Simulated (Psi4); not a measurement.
# AlClF2 (SMILES [F][Al]([F])[Cl]) at PBE/def2-SVPD (sweep point 2)

Aim: the vertical singlet–triplet gap of AlClF2 at PBE/def2-SVPD (sweep point 2), from 2 runs. 

Program for the calculation: Psi4 1.11.

## 1. The structure to begin with

The species is AlClF2 (4 atoms), meant as a singlet with charge 0. As SMILES, `[F][Al]([F])[Cl]`. Geometry: relaxed at PBE0-D4/def2-TZVP.

Bond lengths: F1–Al2 1.631 Å, Al2–F3 1.631 Å, Al2–Cl4 2.061 Å. Angles: F1–Al2–F3 119.0°, F1–Al2–Cl4 120.5°, F3–Al2–Cl4 120.5°.

## 2. The energy at PBE/def2-SVPD (sweep point 2)

File input.inp:

```
memory 1600 MB

molecule {
  F      0.997200     0.721760     1.149640
  Al     0.069280    -0.050750     0.053570
  F      0.273490    -1.653820    -0.164660
  Cl    -1.339980     0.982810    -1.038560
  symmetry c1
}

set basis def2-SVPD
set puream true
set scf_type pk
set dft_radial_points 99
set dft_spherical_points 590

energy_value, wavefunction = energy('pbe', return_wfn=True)
```

Command:

```sh
psi4 -n 1 input.inp input.out
```

input.out:

```text
[...]
  Running in c1 symmetry.
[...]
  Nuclear repulsion =  198.347935170660406
[...]
  Multiplicity = 1
[...]
  Nalpha       = 24
  Nbeta        = 24
[...]
    Number of basis functions: 97
[...]
   @RKS iter   1:  -901.46924189469314   -2.65173e-01   7.64265e-03 DIIS/ADIIS
[...]
   @RKS iter   8:  -901.66417179705263   -2.50034e-07   4.86050e-07 DIIS
[...]
    Orbital Energies [Eh]
    ---------------------
    Doubly Occupied:
       1A   -100.670796     2A    -55.472973     3A    -24.270770
       4A    -24.270764     5A     -9.204854     6A     -7.032083
       7A     -7.027091     8A     -7.026127     9A     -4.022290
      10A     -2.631857    11A     -2.626318    12A     -2.626091
      13A     -1.065169    14A     -1.056447    15A     -0.771482
      16A     -0.452660    17A     -0.415699    18A     -0.400439
      19A     -0.392207    20A     -0.377233    21A     -0.370180
      22A     -0.370114    23A     -0.325281    24A     -0.316649
[...]
  @RKS Final Energy:  -901.66417179705263
   => Energetics <=
    Nuclear Repulsion Energy =            198.3479351706604064
    One-Electron Energy =               -1645.8280707778233136
    Two-Electron Energy =                 613.1971724609030616
    DFT Exchange-Correlation Energy =     -67.3812086507926722
    Empirical Dispersion Energy =           0.0000000000000000
    VV10 Nonlocal Energy =                  0.0000000000000000
    Total Energy =                       -901.6641717970526315
[...]
 Multipole Moments:
 ------------------------------------------------------------------------------------
     Multipole            Electronic (a.u.)      Nuclear  (a.u.)        Total (a.u.)
 ------------------------------------------------------------------------------------
 L = 1.  Multiply by 2.5417464519 to convert [e a0] to [Debye]
 Dipole X            :          0.6769970           -0.8142203           -0.1372233
 Dipole Y            :         -0.4963592            0.5972125            0.1008533
 Dipole Z            :          0.5243418           -0.6311056           -0.1067638
 Magnitude           :                                                    0.2009978
[...]
```

Run time: 12 s. Hardware: 1 thread of Intel Xeon Platinum 8259CL at 2.50GHz (Skylake/Cascade Lake), shared host; peak memory 0.64 GiB.

## 3. The triplet at the same level

File alclf2.dat:

```
memory 1600 mb

molecule m {
  0 3
  F      0.997200     0.721760     1.149640
  Al     0.069280    -0.050750     0.053570
  F      0.273490    -1.653820    -0.164660
  Cl    -1.339980     0.982810    -1.038560
  symmetry c1
}

set basis def2-SVPD
set reference uks
set puream true
set scf_type pk
set dft_radial_points 99
set dft_spherical_points 590
set maxiter 100

E, wfn = energy("pbe", return_wfn=True)
```

Command:

```sh
psi4 -i alclf2.dat -o alclf2.out -n 1
```

alclf2.out:

```text
[...]
  Running in c1 symmetry.
[...]
  Nuclear repulsion =  198.347935170660406
[...]
  Multiplicity = 3
[...]
  Nalpha       = 25
  Nbeta        = 23
[...]
    Number of basis functions: 97
[...]
   @UKS iter   1:  -901.15676115607653    4.73078e-02   8.12105e-03 ADIIS/DIIS
[...]
   @UKS iter  13:  -901.42468524595347   -9.98148e-09   7.49425e-07 DIIS
[...]
   @S^2 Observed:                2.002519504E+00
[...]
    Orbital Energies [Eh]
    ---------------------
    Alpha Occupied:
       1A   -100.756291     2A    -55.441800     3A    -24.295315
       4A    -24.295310     5A     -9.290975     6A     -7.123756
       7A     -7.113151     8A     -7.109167     9A     -3.994905
      10A     -2.601417    11A     -2.600680    12A     -2.600135
      13A     -1.086665    14A     -1.078613    15A     -0.854543
      16A     -0.478579    17A     -0.439871    18A     -0.438988
      19A     -0.418762    20A     -0.412906    21A     -0.408079
      22A     -0.398017    23A     -0.391579    24A     -0.385922
      25A     -0.116132
    Alpha Virtual:
[...]
  @UKS Final Energy:  -901.42468524595347
   => Energetics <=
    Nuclear Repulsion Energy =            198.3479351706604064
    One-Electron Energy =               -1644.2973845025064747
    Two-Electron Energy =                 611.8026096938008322
    DFT Exchange-Correlation Energy =     -67.2778456079080911
    Empirical Dispersion Energy =           0.0000000000000000
    VV10 Nonlocal Energy =                  0.0000000000000000
    Total Energy =                       -901.4246852459534693
[...]
 Multipole Moments:
 ------------------------------------------------------------------------------------
     Multipole            Electronic (a.u.)      Nuclear  (a.u.)        Total (a.u.)
 ------------------------------------------------------------------------------------
 L = 1.  Multiply by 2.5417464519 to convert [e a0] to [Debye]
 Dipole X            :          0.1082379           -0.8142203           -0.7059824
 Dipole Y            :         -0.0798226            0.5972125            0.5173899
 Dipole Z            :          0.0846809           -0.6311056           -0.5464247
 Magnitude           :                                                    1.0318350
[...]
```

Wall time 23 s (1 thread of Intel Xeon Platinum 8259CL at 2.50GHz (Skylake/Cascade Lake), shared host); peak memory 0.64 GiB.

## 4. What came out

At PBE/def2-SVPD (sweep point 2):

```
                                        quantity          value
                           singlet: total energy  -901.66417 Eh
                          singlet: dipole moment         0.51 D
                            singlet: HOMO energy       -8.62 eV
                            singlet: LUMO energy       -2.46 eV
                          singlet: HOMO–LUMO gap        6.16 eV
                           triplet: total energy  -901.42469 Eh
                          triplet: dipole moment         2.62 D
     triplet: HOMO energy (highest over α and β)       -3.16 eV
                                   triplet: ⟨S²⟩          2.003
vertical energy of the triplet above the singlet       6.517 eV
```

In words: At this shape the triplet lies 6.52 eV (150 kcal/mol) above the singlet.
